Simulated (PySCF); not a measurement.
# H7N2PSi: core binding energies at several levels of theory, part 2 of 3

PySCF 2.14.0. Atoms count from 0.

### 6 X-ray photoelectron lines: PBE, X2C

Job settings and geometry (Å):

```
{"job": {"kind": "xps", "xc": "PBE"}, "charge": 0, "multiplicity": 1}
N     -0.076483     1.299297     0.970510
Si    -0.338697     0.171795    -0.310521
N     -1.303389    -1.099681     0.341906
P      1.411491    -0.937462    -1.254171
H      0.357708     0.989030     1.833029
H      0.195680     2.248535     0.741139
H     -0.900943     1.011459    -1.420346
H     -1.356702    -1.991670    -0.136027
H     -2.171148    -0.878167     0.818065
H      2.101375     0.265777    -1.595112
H      2.109170    -1.103672    -0.018048
```

Level: delta-SCF UKS PBE, pcX-2 on the ionised atom, pcseg-1 elsewhere, spin-free X2C.

What it wrote:

```text
ground state, core basis on atom 0 (N), 130 functions
  cycle   1  E = -745.40722083  |g| = 6.67e-01
  cycle   2  E = -745.12643502  |g| = 1.28e+00
  cycle   3  E = -745.50162421  |g| = 1.08e-01
  cycle   4  E = -745.50526776  |g| = 4.25e-02
  cycle   5  E = -745.50586698  |g| = 1.48e-02
  cycle   6  E = -745.50591896  |g| = 5.55e-03
  cycle   7  E = -745.50592350  |g| = 9.73e-04
  cycle   8  E = -745.50592440  |g| = 3.03e-04
  E(ground) = -745.50582539 Eh
hole in N 1s of atom 0
  cycle   1  E = -729.97329471  |g| = 1.88e+00
  cycle   2  E = -726.96629857  |g| = 2.77e+00
  cycle   3  E = -730.33023561  |g| = 7.52e-01
  cycle   4  E = -730.54747172  |g| = 4.87e-01
  cycle   5  E = -730.65420940  |g| = 1.95e-01
  cycle   6  E = -730.66973534  |g| = 5.93e-02
  cycle   7  E = -730.67199605  |g| = 1.44e-02
  cycle   8  E = -730.67213053  |g| = 5.54e-03
  cycle   9  E = -730.67215383  |g| = 9.74e-04
  cycle  10  E = -730.67215521  |g| = 2.04e-04
  E(ion) = -730.67216818 Eh   <S^2> = 0.7584   hole on atom = 1.000   binding energy = 403.644 eV
ground state, core basis on atom 1 (Si), 141 functions
  cycle   1  E = -745.56737232  |g| = 2.70e-01
  cycle   2  E = -745.56725304  |g| = 5.85e-02
  cycle   3  E = -745.56701322  |g| = 5.60e-02
  cycle   4  E = -745.56775257  |g| = 1.11e-02
  cycle   5  E = -745.56778872  |g| = 2.83e-03
  cycle   6  E = -745.56779142  |g| = 3.48e-04
  E(ground) = -745.56769144 Eh
hole in Si 1s of atom 1
  cycle   1  E = -676.73429242  |g| = 4.42e+00
  cycle   2  E = -676.25945165  |g| = 2.52e+00
  cycle   3  E = -676.94703668  |g| = 1.12e+00
  cycle   4  E = -677.69642325  |g| = 4.49e-01
  cycle   5  E = -677.80748625  |g| = 1.78e-01
  cycle   6  E = -677.81864811  |g| = 9.42e-02
  cycle   7  E = -677.82255820  |g| = 2.09e-02
  cycle   8  E = -677.82277150  |g| = 6.64e-03
  cycle   9  E = -677.82279445  |g| = 2.21e-03
  cycle  10  E = -677.82279702  |g| = 5.09e-04
  cycle  11  E = -677.82279683  |g| = 1.01e-04
  E(ion) = -677.82275695 Eh   <S^2> = 0.7514   hole on atom = 1.000   binding energy = 1843.434 eV
hole in Si 2p of atom 1
  cycle   1  E = -741.32574980  |g| = 1.24e+00
  cycle   2  E = -740.80799267  |g| = 1.45e+00
  cycle   3  E = -741.55226256  |g| = 3.95e-01
  cycle   4  E = -741.64954167  |g| = 1.37e-01
  cycle   5  E = -741.65657350  |g| = 9.06e-02
  cycle   6  E = -741.66043766  |g| = 1.68e-02
  cycle   7  E = -741.66057924  |g| = 3.94e-03
  cycle   8  E = -741.66058333  |g| = 1.98e-03
  cycle   9  E = -741.66058677  |g| = 5.64e-04
  cycle  10  E = -741.66058684  |g| = 1.03e-04
  E(ion) = -741.66051734 Eh   <S^2> = 0.7515   hole on atom = 1.002   binding energy = 106.320 eV
  2p3/2 = 106.129 eV   2p1/2 = 106.754 eV
ground state, core basis on atom 3 (P), 141 functions
  cycle   1  E = -745.58649381  |g| = 3.10e-01
  cycle   2  E = -745.58646752  |g| = 4.62e-02
  cycle   3  E = -745.58614048  |g| = 5.30e-02
  cycle   4  E = -745.58677697  |g| = 1.47e-02
  cycle   5  E = -745.58681801  |g| = 3.40e-03
  cycle   6  E = -745.58682222  |g| = 4.65e-04
  E(ground) = -745.58682432 Eh
hole in P 1s of atom 3
  cycle   1  E = -665.58143976  |g| = 4.79e+00
  cycle   2  E = -662.41485979  |g| = 3.12e+00
  cycle   3  E = -652.32540914  |g| = 3.38e+00
  cycle   4  E = -666.68172615  |g| = 3.03e-01
  cycle   5  E = -666.70095529  |g| = 2.42e-01
  cycle   6  E = -666.73331259  |g| = 5.46e-02
  cycle   7  E = -666.73469221  |g| = 2.71e-02
  cycle   8  E = -666.73501865  |g| = 8.90e-03
  cycle   9  E = -666.73505477  |g| = 2.06e-03
  cycle  10  E = -666.73505684  |g| = 9.12e-04
  cycle  11  E = -666.73505665  |g| = 1.53e-04
  E(ion) = -666.73511905 Eh   <S^2> = 0.7514   hole on atom = 1.000   binding energy = 2145.664 eV
hole in P 2p of atom 3
  cycle   1  E = -740.22907313  |g| = 1.37e+00
  cycle   2  E = -737.37589105  |g| = 2.20e+00
  cycle   3  E = -740.01795025  |g| = 1.05e+00
  cycle   4  E = -740.59513555  |g| = 1.58e-01
  cycle   5  E = -740.60644718  |g| = 1.16e-01
  cycle   6  E = -740.61429022  |g| = 2.57e-02
  cycle   7  E = -740.61464719  |g| = 1.32e-02
  cycle   8  E = -740.61471929  |g| = 3.86e-03
  cycle   9  E = -740.61472646  |g| = 1.42e-03
  cycle  10  E = -740.61472897  |g| = 1.67e-04
  E(ion) = -740.61480559 Eh   <S^2> = 0.7517   hole on atom = 1.002   binding energy = 135.296 eV
  2p3/2 = 135.067 eV   2p1/2 = 135.959 eV
```

Run time: 16 s. Hardware: 1 thread of Arm Neoverse V1, shared host; peak memory 0.53 GiB.

The holes in one table. −ε is the ground-state orbital energy:

```tsv
hole	stands for	environment	ΔSCF (eV; 2p as the shell's mean)	−ε (eV)	⟨S²⟩
N1s on N0	N0, N2	nitrogen bonded to Si, 2 H	403.64	380.2	0.758
Si1s on Si1	Si1	silicon bonded to 2 N, P, H	1843.43	1783.7	0.751
Si2p on Si1	Si1	silicon bonded to 2 N, P, H	106.34	94.2	0.751
P1s on P3	P3	phosphorus bonded to Si, 2 H	2145.66	2080.9	0.751
P2p on P3	P3	phosphorus bonded to Si, 2 H	135.36	122.3	0.752
```

Each hole run stands for the others of its class of like atoms.

With the spin-orbit splitting: Si1 2p3/2 106.13, 2p1/2 106.75 eV; P3 2p3/2 135.07, 2p1/2 135.96 eV. The table gives each 2p level as the mean over the whole 2p shell (two parts 2p3/2, one part 2p1/2), which differs a little from the single hole in the log.

### 7 Core-electron binding energies: HF, X2C

Settings changed since step 6:

```diff
@@ -1,2 +1,2 @@
-{"job": {"kind": "xps", "xc": "PBE"}, "charge": 0, "multiplicity": 1}
+{"job": {"kind": "xps", "xc": "HF"}, "charge": 0, "multiplicity": 1}
 N     -0.076483     1.299297     0.970510
```

Method: delta-SCF UKS HF, pcX-2 on the ionised atom, pcseg-1 elsewhere, spin-free X2C.

What it wrote:

```text
ground state, core basis on atom 0 (N), 130 functions
  cycle   1  E = -743.96220350  |g| = 3.64e-01
  cycle   2  E = -744.00635208  |g| = 1.23e-01
  cycle   3  E = -744.01086345  |g| = 5.19e-02
  cycle   4  E = -744.01174205  |g| = 9.17e-03
  cycle   5  E = -744.01179192  |g| = 2.37e-03
  cycle   6  E = -744.01179667  |g| = 6.50e-04
  cycle   7  E = -744.01179705  |g| = 2.13e-04
  E(ground) = -744.01179705 Eh
hole in N 1s of atom 0
  cycle   1  E = -728.46464938  |g| = 1.84e+00
  cycle   2  E = -728.89350197  |g| = 9.94e-01
  cycle   3  E = -729.15292419  |g| = 1.03e-01
  cycle   4  E = -729.15670239  |g| = 2.10e-02
  cycle   5  E = -729.15719991  |g| = 1.19e-02
  cycle   6  E = -729.15738623  |g| = 5.60e-03
  cycle   7  E = -729.15743143  |g| = 1.75e-03
  cycle   8  E = -729.15743674  |g| = 5.11e-04
  cycle   9  E = -729.15743721  |g| = 2.12e-04
  E(ion) = -729.15743721 Eh   <S^2> = 0.7753   hole on atom = 1.000   binding energy = 404.208 eV
ground state, core basis on atom 1 (Si), 141 functions
  cycle   1  E = -744.07571158  |g| = 7.68e-02
  cycle   2  E = -744.07605237  |g| = 1.10e-02
  cycle   3  E = -744.07607371  |g| = 4.45e-03
  cycle   4  E = -744.07607820  |g| = 9.80e-04
  cycle   5  E = -744.07607858  |g| = 2.94e-04
  E(ground) = -744.07607858 Eh
hole in Si 1s of atom 1
  cycle   1  E = -675.11811850  |g| = 4.32e+00
  cycle   2  E = -676.03211180  |g| = 1.04e+00
  cycle   3  E = -676.16139661  |g| = 1.32e-01
  cycle   4  E = -676.16850667  |g| = 3.65e-02
  cycle   5  E = -676.16923306  |g| = 8.08e-03
  cycle   6  E = -676.16930662  |g| = 3.66e-03
  cycle   7  E = -676.16932886  |g| = 1.58e-03
  cycle   8  E = -676.16933589  |g| = 7.39e-04
  cycle   9  E = -676.16933803  |g| = 3.48e-04
  E(ion) = -676.16933803 Eh   <S^2> = 0.7546   hole on atom = 1.000   binding energy = 1847.837 eV
hole in Si 2p of atom 1
  cycle   1  E = -739.83421841  |g| = 1.21e+00
  cycle   2  E = -740.10299178  |g| = 4.49e-01
  cycle   3  E = -740.15613959  |g| = 5.02e-02
  cycle   4  E = -740.15766240  |g| = 1.85e-02
  cycle   5  E = -740.15798215  |g| = 7.60e-03
  cycle   6  E = -740.15808048  |g| = 4.28e-03
  cycle   7  E = -740.15813017  |g| = 2.22e-03
  cycle   8  E = -740.15815167  |g| = 1.07e-03
  cycle   9  E = -740.15815762  |g| = 4.94e-04
  E(ion) = -740.15815762 Eh   <S^2> = 0.7644   hole on atom = 1.002   binding energy = 106.612 eV
  2p3/2 = 106.406 eV   2p1/2 = 107.000 eV
ground state, core basis on atom 3 (P), 141 functions
  cycle   1  E = -744.09256743  |g| = 8.42e-02
  cycle   2  E = -744.09275717  |g| = 7.20e-03
  cycle   3  E = -744.09276777  |g| = 2.07e-03
  cycle   4  E = -744.09276919  |g| = 7.84e-04
  cycle   5  E = -744.09276951  |g| = 2.60e-04
  E(ground) = -744.09276951 Eh
hole in P 1s of atom 3
  cycle   1  E = -663.94973549  |g| = 4.68e+00
  cycle   2  E = -664.94435152  |g| = 1.07e+00
  cycle   3  E = -665.06437257  |g| = 1.04e-01
  cycle   4  E = -665.06726932  |g| = 2.20e-02
  cycle   5  E = -665.06748828  |g| = 6.68e-03
  cycle   6  E = -665.06752787  |g| = 3.07e-03
  cycle   7  E = -665.06754505  |g| = 1.71e-03
  cycle   8  E = -665.06755481  |g| = 7.90e-04
  cycle   9  E = -665.06755693  |g| = 3.48e-04
  E(ion) = -665.06755693 Eh   <S^2> = 0.7550   hole on atom = 1.000   binding energy = 2150.386 eV
hole in P 2p of atom 3
  cycle   1  E = -738.73378753  |g| = 1.34e+00
  cycle   2  E = -739.06499782  |g| = 4.70e-01
  cycle   3  E = -739.10669043  |g| = 3.06e-02
  cycle   4  E = -739.10723356  |g| = 1.45e-02
  cycle   5  E = -739.10737031  |g| = 5.84e-03
  cycle   6  E = -739.10742359  |g| = 2.96e-03
  cycle   7  E = -739.10744494  |g| = 2.57e-03
  cycle   8  E = -739.10743803  |g| = 1.18e-03
  cycle   9  E = -739.10744054  |g| = 5.25e-04
  cycle  10  E = -739.10744146  |g| = 2.15e-04
  E(ion) = -739.10744146 Eh   <S^2> = 0.7603   hole on atom = 1.002   binding energy = 135.658 eV
  2p3/2 = 135.386 eV   2p1/2 = 136.238 eV
```

Run time: 16 s. Hardware: 1 thread of Arm Neoverse V1, shared host; peak memory 0.53 GiB.

The holes in one table. −ε is the ground-state orbital energy:

```tsv
hole	stands for	environment	ΔSCF (eV; 2p as the shell's mean)	−ε (eV)	⟨S²⟩
N1s on N0	N0, N2	nitrogen bonded to Si, 2 H	404.21	423.1	0.775
Si1s on Si1	Si1	silicon bonded to 2 N, P, H	1847.84	1876.4	0.755
Si2p on Si1	Si1	silicon bonded to 2 N, P, H	106.60	115.4	0.764
P1s on P3	P3	phosphorus bonded to Si, 2 H	2150.39	2180.8	0.755
P2p on P3	P3	phosphorus bonded to Si, 2 H	135.67	145.8	0.760
```

Each hole run stands for the others of its class of like atoms.

With the spin-orbit splitting: Si1 2p3/2 106.41, 2p1/2 107.00 eV; P3 2p3/2 135.39, 2p1/2 136.24 eV. The table gives each 2p level as the mean over the whole 2p shell (two parts 2p3/2, one part 2p1/2), which differs a little from the single hole in the log.

### 8 Core-electron binding energies: SCAN, X2C

Settings changed since step 7:

```diff
@@ -1,2 +1,2 @@
-{"job": {"kind": "xps", "xc": "HF"}, "charge": 0, "multiplicity": 1}
+{"job": {"kind": "xps", "basis": "pcX-1"}, "charge": 0, "multiplicity": 1}
 N     -0.076483     1.299297     0.970510
```

Method: delta-SCF UKS SCAN, pcX-1 on the ionised atom, pcseg-1 elsewhere, spin-free X2C.

What it wrote:

```text
ground state, core basis on atom 0 (N), 109 functions
  cycle   1  E = -745.78654992  |g| = 6.30e-01
  cycle   2  E = -745.64970314  |g| = 9.90e-01
  cycle   3  E = -745.87201498  |g| = 8.87e-02
  cycle   4  E = -745.87434322  |g| = 3.05e-02
  cycle   5  E = -745.87465352  |g| = 9.97e-03
  cycle   6  E = -745.87467296  |g| = 5.11e-03
  cycle   7  E = -745.87467919  |g| = 1.54e-03
  cycle   8  E = -745.87467768  |g| = 3.07e-04
  E(ground) = -745.93337460 Eh
hole in N 1s of atom 0
  cycle   1  E = -730.31285849  |g| = 1.85e+00
  cycle   2  E = -729.44814496  |g| = 2.09e+00
  cycle   3  E = -730.89444163  |g| = 4.64e-01
  cycle   4  E = -730.96019184  |g| = 2.46e-01
  cycle   5  E = -731.00610185  |g| = 5.66e-02
  cycle   6  E = -731.00807458  |g| = 1.16e-02
  cycle   7  E = -731.00816376  |g| = 5.12e-03
  cycle   8  E = -731.00818108  |g| = 2.06e-03
  cycle   9  E = -731.00818242  |g| = 1.18e-03
  cycle  10  E = -731.00818319  |g| = 2.19e-04
  E(ion) = -731.06686035 Eh   <S^2> = 0.7641   hole on atom = 1.000   binding energy = 404.538 eV
ground state, core basis on atom 1 (Si), 121 functions
  cycle   1  E = -745.97371119  |g| = 1.86e-01
  cycle   2  E = -745.97312523  |g| = 7.24e-02
  cycle   3  E = -745.97275996  |g| = 7.79e-02
  cycle   4  E = -745.97419651  |g| = 7.51e-03
  cycle   5  E = -745.97420415  |g| = 1.41e-03
  cycle   6  E = -745.97420166  |g| = 2.46e-04
  E(ground) = -745.99242493 Eh
hole in Si 1s of atom 1
  cycle   1  E = -677.03408755  |g| = 4.35e+00
  cycle   2  E = -677.02872393  |g| = 2.16e+00
  cycle   3  E = -677.56310449  |g| = 8.83e-01
  cycle   4  E = -678.03323567  |g| = 2.93e-01
  cycle   5  E = -678.08562378  |g| = 9.34e-02
  cycle   6  E = -678.08859426  |g| = 5.80e-02
  cycle   7  E = -678.09017769  |g| = 1.14e-02
  cycle   8  E = -678.09024422  |g| = 3.58e-03
  cycle   9  E = -678.09024965  |g| = 1.81e-03
  cycle  10  E = -678.09025234  |g| = 3.61e-04
  E(ion) = -678.11763297 Eh   <S^2> = 0.7522   hole on atom = 1.000   binding energy = 1846.967 eV
hole in Si 2p of atom 1
  cycle   1  E = -741.69482005  |g| = 1.24e+00
  cycle   2  E = -741.44960226  |g| = 1.18e+00
  cycle   3  E = -741.94637879  |g| = 3.24e-01
  cycle   4  E = -742.01427159  |g| = 9.21e-02
  cycle   5  E = -742.01799040  |g| = 5.44e-02
  cycle   6  E = -742.01943819  |g| = 1.18e-02
  cycle   7  E = -742.01950496  |g| = 3.51e-03
  cycle   8  E = -742.01951070  |g| = 1.34e-03
  cycle   9  E = -742.01951208  |g| = 4.59e-04
  E(ion) = -742.04946316 Eh   <S^2> = 0.7517   hole on atom = 1.003   binding energy = 107.293 eV
  2p3/2 = 107.100 eV   2p1/2 = 107.722 eV
ground state, core basis on atom 3 (P), 121 functions
  cycle   1  E = -745.98950192  |g| = 2.15e-01
  cycle   2  E = -745.98925709  |g| = 5.29e-02
  cycle   3  E = -745.98908820  |g| = 6.00e-02
  cycle   4  E = -745.99022264  |g| = 5.26e-03
  cycle   5  E = -745.99022284  |g| = 3.47e-03
  cycle   6  E = -745.99022604  |g| = 1.72e-04
  E(ground) = -746.02000684 Eh
hole in P 1s of atom 3
  cycle   1  E = -665.85095225  |g| = 4.71e+00
  cycle   2  E = -664.26388874  |g| = 2.49e+00
  cycle   3  E = -658.80581603  |g| = 2.88e+00
  cycle   4  E = -666.90273702  |g| = 4.23e-01
  cycle   5  E = -666.97501530  |g| = 1.91e-01
  cycle   6  E = -666.99364215  |g| = 1.02e-01
  cycle   7  E = -666.99809181  |g| = 4.27e-02
  cycle   8  E = -666.99890948  |g| = 1.08e-02
  cycle   9  E = -666.99897682  |g| = 2.55e-03
  cycle  10  E = -666.99898169  |g| = 8.73e-04
  cycle  11  E = -666.99898113  |g| = 2.70e-04
  E(ion) = -667.03056915 Eh   <S^2> = 0.7519   hole on atom = 1.000   binding energy = 2149.412 eV
hole in P 2p of atom 3
  cycle   1  E = -740.58566609  |g| = 1.38e+00
  cycle   2  E = -738.76221431  |g| = 1.71e+00
  cycle   3  E = -740.44617562  |g| = 9.59e-01
  cycle   4  E = -740.94127378  |g| = 1.90e-01
  cycle   5  E = -740.96972478  |g| = 8.13e-02
  cycle   6  E = -740.97292256  |g| = 2.14e-02
  cycle   7  E = -740.97310492  |g| = 1.30e-02
  cycle   8  E = -740.97318541  |g| = 3.30e-03
  cycle   9  E = -740.97319085  |g| = 1.17e-03
  cycle  10  E = -740.97319226  |g| = 3.51e-04
  E(ion) = -741.01474958 Eh   <S^2> = 0.7535   hole on atom = 1.002   binding energy = 136.200 eV
  2p3/2 = 135.974 eV   2p1/2 = 136.861 eV
```

Run time: 20 s. Hardware: 1 thread of Arm Neoverse V1, shared host; peak memory 0.53 GiB.

Binding energies by hole, beside the orbital energy of the ground state; the difference holds orbital relaxation and, for a density functional, its self-interaction error:

```tsv
hole	stands for	environment	ΔSCF (eV; 2p as the shell's mean)	−ε (eV)	⟨S²⟩
N1s on N0	N0, N2	nitrogen bonded to Si, 2 H	404.54	385.3	0.764
Si1s on Si1	Si1	silicon bonded to 2 N, P, H	1846.97	1793.8	0.752
Si2p on Si1	Si1	silicon bonded to 2 N, P, H	107.31	96.5	0.752
P1s on P3	P3	phosphorus bonded to Si, 2 H	2149.41	2092.2	0.752
P2p on P3	P3	phosphorus bonded to Si, 2 H	136.27	125.3	0.754
```

Each hole run stands for the others of its class of like atoms.

With the spin-orbit splitting: Si1 2p3/2 107.10, 2p1/2 107.72 eV; P3 2p3/2 135.97, 2p1/2 136.86 eV. The table gives each 2p level as the mean over the whole 2p shell (two parts 2p3/2, one part 2p1/2), which differs a little from the single hole in the log.

### 9 Core-electron binding energies: SCAN, X2C

Settings changed since step 8:

```diff
@@ -1,2 +1,2 @@
-{"job": {"kind": "xps", "basis": "pcX-1"}, "charge": 0, "multiplicity": 1}
+{"job": {"kind": "xps", "basis": "def2-TZVP"}, "charge": 0, "multiplicity": 1}
 N     -0.076483     1.299297     0.970510
```

Level: delta-SCF UKS SCAN, def2-TZVP on the ionised atom, pcseg-1 elsewhere, spin-free X2C.

What it wrote:

```text
ground state, core basis on atom 0 (N), 116 functions
  cycle   1  E = -745.81301033  |g| = 6.48e-01
  cycle   2  E = -745.65765644  |g| = 1.04e+00
  cycle   3  E = -745.90396063  |g| = 9.23e-02
  cycle   4  E = -745.90651270  |g| = 3.18e-02
  cycle   5  E = -745.90684645  |g| = 1.07e-02
  cycle   6  E = -745.90687281  |g| = 4.53e-03
  cycle   7  E = -745.90687575  |g| = 1.26e-03
  cycle   8  E = -745.90687503  |g| = 3.08e-04
  E(ground) = -745.96600909 Eh
hole in N 1s of atom 0
  cycle   1  E = -730.34041712  |g| = 1.80e+00
  cycle   2  E = -729.49067295  |g| = 1.92e+00
  cycle   3  E = -730.87384443  |g| = 5.20e-01
  cycle   4  E = -730.97650598  |g| = 2.38e-01
  cycle   5  E = -731.01839303  |g| = 6.46e-02
  cycle   6  E = -731.02081871  |g| = 1.27e-02
  cycle   7  E = -731.02091659  |g| = 6.38e-03
  cycle   8  E = -731.02094132  |g| = 2.81e-03
  cycle   9  E = -731.02094603  |g| = 1.12e-03
  cycle  10  E = -731.02094684  |g| = 2.62e-04
  E(ion) = -731.07960373 Eh   <S^2> = 0.7635   hole on atom = 1.000   binding energy = 405.080 eV
ground state, core basis on atom 1 (Si), 118 functions
  cycle   1  E = -745.92981187  |g| = 5.69e-02
  cycle   2  E = -745.92948489  |g| = 5.91e-02
  cycle   3  E = -745.93031808  |g| = 1.08e-02
  cycle   4  E = -745.93035266  |g| = 2.80e-03
  cycle   5  E = -745.93035569  |g| = 1.11e-03
  cycle   6  E = -745.93035531  |g| = 2.07e-04
  E(ground) = -745.94971468 Eh
hole in Si 1s of atom 1
  cycle   1  E = -676.97386102  |g| = 2.95e+00
  cycle   2  E = -676.81585677  |g| = 1.84e+00
  cycle   3  E = -677.43422101  |g| = 8.12e-01
  cycle   4  E = -677.88892613  |g| = 1.86e-01
  cycle   5  E = -677.90826234  |g| = 8.35e-02
  cycle   6  E = -677.91154022  |g| = 3.21e-02
  cycle   7  E = -677.91201822  |g| = 7.96e-03
  cycle   8  E = -677.91205300  |g| = 2.47e-03
  cycle   9  E = -677.91205449  |g| = 1.23e-03
  cycle  10  E = -677.91205508  |g| = 3.13e-04
  E(ion) = -677.94023024 Eh   <S^2> = 0.7519   hole on atom = 1.000   binding energy = 1850.632 eV
hole in Si 2p of atom 1
  cycle   1  E = -741.65406018  |g| = 1.19e+00
  cycle   2  E = -741.32792027  |g| = 1.18e+00
  cycle   3  E = -741.88033098  |g| = 3.71e-01
  cycle   4  E = -741.97114653  |g| = 9.04e-02
  cycle   5  E = -741.97444718  |g| = 5.71e-02
  cycle   6  E = -741.97604414  |g| = 1.25e-02
  cycle   7  E = -741.97612741  |g| = 2.65e-03
  cycle   8  E = -741.97612973  |g| = 1.26e-03
  cycle   9  E = -741.97613061  |g| = 4.98e-04
  E(ion) = -742.00820952 Eh   <S^2> = 0.7517   hole on atom = 1.003   binding energy = 107.254 eV
  2p3/2 = 107.060 eV   2p1/2 = 107.672 eV
ground state, core basis on atom 3 (P), 118 functions
  cycle   1  E = -745.91105963  |g| = 4.44e-02
  cycle   2  E = -745.91063673  |g| = 5.45e-02
  cycle   3  E = -745.91172525  |g| = 7.44e-03
  cycle   4  E = -745.91173260  |g| = 3.77e-03
  cycle   5  E = -745.91173410  |g| = 3.74e-04
  E(ground) = -745.94311472 Eh
hole in P 1s of atom 3
  cycle   1  E = -665.75069970  |g| = 3.19e+00
  cycle   2  E = -663.48726003  |g| = 2.39e+00
  cycle   3  E = -661.91158315  |g| = 2.21e+00
  cycle   4  E = -666.74304002  |g| = 2.07e-01
  cycle   5  E = -666.76084035  |g| = 1.40e-01
  cycle   6  E = -666.77074810  |g| = 5.22e-02
  cycle   7  E = -666.77187289  |g| = 2.40e-02
  cycle   8  E = -666.77211350  |g| = 8.39e-03
  cycle   9  E = -666.77215249  |g| = 1.22e-03
  cycle  10  E = -666.77215275  |g| = 3.41e-04
  E(ion) = -666.80508413 Eh   <S^2> = 0.7519   hole on atom = 1.000   binding energy = 2153.455 eV
hole in P 2p of atom 3
  cycle   1  E = -740.50259446  |g| = 1.32e+00
  cycle   2  E = -738.22960818  |g| = 1.87e+00
  cycle   3  E = -740.37056558  |g| = 9.46e-01
  cycle   4  E = -740.86146189  |g| = 1.58e-01
  cycle   5  E = -740.88056382  |g| = 8.86e-02
  cycle   6  E = -740.88481272  |g| = 1.90e-02
  cycle   7  E = -740.88502490  |g| = 8.61e-03
  cycle   8  E = -740.88506461  |g| = 3.15e-03
  cycle   9  E = -740.88506879  |g| = 1.87e-03
  cycle  10  E = -740.88507197  |g| = 4.12e-04
  E(ion) = -740.92940973 Eh   <S^2> = 0.7535   hole on atom = 1.002   binding energy = 136.430 eV
  2p3/2 = 136.208 eV   2p1/2 = 137.082 eV
```

Run time: 22 s. Hardware: 1 thread of Arm Neoverse V1, shared host; peak memory 0.53 GiB.

The holes in one table. −ε is the ground-state orbital energy:

```tsv
hole	stands for	environment	ΔSCF (eV; 2p as the shell's mean)	−ε (eV)	⟨S²⟩
N1s on N0	N0, N2	nitrogen bonded to Si, 2 H	405.08	385.4	0.764
Si1s on Si1	Si1	silicon bonded to 2 N, P, H	1850.63	1794.6	0.752
Si2p on Si1	Si1	silicon bonded to 2 N, P, H	107.26	96.5	0.752
P1s on P3	P3	phosphorus bonded to Si, 2 H	2153.46	2093.3	0.752
P2p on P3	P3	phosphorus bonded to Si, 2 H	136.50	125.4	0.754
```

Each hole run stands for the others of its class of like atoms.

With the spin-orbit splitting: Si1 2p3/2 107.06, 2p1/2 107.67 eV; P3 2p3/2 136.21, 2p1/2 137.08 eV. The table gives each 2p level as the mean over the whole 2p shell (two parts 2p3/2, one part 2p1/2), which differs a little from the single hole in the log.

[end of part 2 of 3]
